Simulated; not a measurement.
**GdSi2Ag2: relaxation and set-up runs**

Method: DFT PBE, scalar-relativistic, plane waves, PAW.

## (1) The system as given

Symmetry: I4/mmm, No. 139, tetragonal system. The conventional cell has a = 4.144 Å, b = 4.144 Å, c = 10.852 Å, α = 90.00°, β = 90.00°, γ = 90.00°. Around Gd (site symmetry 4/mmm) lie 8 Si at 3.23 Å and 8 Ag at 3.41 Å. Ag (site symmetry -4m2) has 4 Si at 2.47 Å as nearest neighbours. Si (site symmetry 4mm) is surrounded by 4 Ag at 2.47 Å and 1 Si at 2.73 Å and 4 Gd at 3.23 Å.

As a file:

```
CELL_PARAMETERS angstrom
-2.07202 2.07202 5.42623
2.07202 -2.07202 5.42623
2.07202 2.07202 -5.42623
ATOMIC_POSITIONS crystal
Gd 0.00000 0.00000 0.00000
Ag 0.75000 0.25000 0.50000
Ag 0.25000 0.75000 0.50000
Si 0.37400 0.37400 0.00000
Si 0.62600 0.62600 0.00000
```

(A quick probe on a coarse mesh, which set the mesh and smearing, is not shown.)

## (3) A loose first relaxation

The input, input.yaml:

```yaml
crystal:
  lattice:
    - [-2.0720207458, 2.0720207458, 5.4262325471]
    - [2.0720207458, -2.0720207458, 5.4262325471]
    - [2.0720207458, 2.0720207458, -5.4262325471]
  atoms:
    - { symbol: Gd, position: [0.0, 0.0, 0.0], spin: 7.67 }
    - { symbol: Ag, position: [0.75, 0.25, 0.5] }
    - { symbol: Ag, position: [0.25, 0.75, 0.5] }
    - { symbol: Si, position: [0.374, 0.374, 0.0] }
    - { symbol: Si, position: [0.626, 0.626, 0.0] }
basis:
  ecutwfc: 420
kpoints:
  mp_grid: { grid: [6, 6, 6] }
hamiltonian:
  xc: pbe
scf:
  occupations: { method: gaussian, width: 0.1 }
output:
  forces: true
  stress: true
  eigenvalues: true
  populations: true
magnetization:
  spin_polarized: true
relax:
  adjacent_minimum: "off"
  f_tol: 0.05
  max_steps: 80
  cell: { stress_tol: 0.5 }
```

Run with:

```bash
$ dft run input.yaml --threads 4 --pin off --max-ram 10240MiB --backend cpu --events-out ev --progress --plain --runs-dir out
```

What time and memory should one allow on 4 threads of AMD EPYC (Zen 3), shared host?

About 1.7 min, with a peak of 0.62 GiB.
